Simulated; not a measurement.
Working through a rigid scan of one bond length of BrFH2OSi, SMILES O[SiH](F)Br

Program: the program's Python interface.

Contents of `brfh2osi.xyz`:
```text
6

O     0.63840    1.12010   -0.23000
Si    0.05780   -0.33020    0.24120
F     0.24370   -1.31870   -1.00850
Br   -2.02000   -0.16480    0.67680
H     0.30250    1.40640   -1.14990
H     0.81960   -0.77670    1.42420
```

At the Python prompt:
```pycon
>>> import dft as az
>>> import numpy as np
>>> BASIS_SET = "def2-SVP"
>>> XC = "r2scan"
>>> brfh2osi = az.Crystal.molecule_from_extxyz("brfh2osi.xyz")
>>> symbols = [site.symbol for site in brfh2osi.cartesian_sites]
>>> start = np.array([site.position_ang for site in brfh2osi.cartesian_sites])
>>> axis = (start[0] - start[1]) / np.linalg.norm(start[0] - start[1])
>>> moving = [0, 4]
>>> lengths, energies = [1.436, 1.501, 1.566, 1.632, 1.697, 1.762, 1.828, 1.925], []
>>> for length in lengths:
...     xyz = start.copy()
...     xyz[moving] += (length - np.linalg.norm(start[0] - start[1])) * axis
...     point = az.Crystal.molecule()
...     for symbol, place in zip(symbols, xyz):
...         point = point.atom(symbol, place.tolist())
...     base = point.calculation().basis(gaussian=BASIS_SET).functional(XC)
...     summary = base.run().report
...     energies.append(summary["free_energy_ev"])
...     print(f"r = {length:6.3f} A  E = {energies[-1]:.5f} eV  <S^2> = {abs(summary['mean_field']['state']['spin_squared']):.3f}")
...
r =  1.436 A  E = -82705.49656 eV  <S^2> = 0.000
r =  1.501 A  E = -82706.15079 eV  <S^2> = 0.000
r =  1.566 A  E = -82706.50137 eV  <S^2> = 0.000
r =  1.632 A  E = -82706.63362 eV  <S^2> = 0.000
r =  1.697 A  E = -82706.60652 eV  <S^2> = 0.000
r =  1.762 A  E = -82706.46928 eV  <S^2> = 0.000
r =  1.828 A  E = -82706.25202 eV  <S^2> = 0.000
r =  1.925 A  E = -82705.84334 eV  <S^2> = 0.000
>>> # quartic fit about the minimum
>>> fit = np.polynomial.Polynomial.fit(lengths, np.array(energies) - min(energies), 4).convert()
>>> roots = [r.real for r in fit.deriv().roots() if abs(r.imag) < 1e-9 and fit.deriv(2)(r.real) > 0]
>>> r_e = min(roots, key=lambda r: abs(r - lengths[int(np.argmin(energies))]))
>>> print(f"minimum of the fit at {r_e:.4f} A, force constant {fit.deriv(2)(r_e):.2f} eV/A^2")
minimum of the fit at 1.6497 A, force constant 33.57 eV/A^2
```

The settings weren't tested for convergence. The rest of the molecule is held rigid at a force-field or estimated start geometry, and the basis set is modest; single-reference methods fail as a bond breaks. The orbitals are restricted, so S² is zero by construction. The whole script took 24 s on 1 thread of Intel(R) Xeon(R) Platinum 8375C CPU @ 2.90GHz (Ice Lake) (shared host), peak memory 0.21 GiB.

(Lines on the test bed's own set-up are left out of the output.)
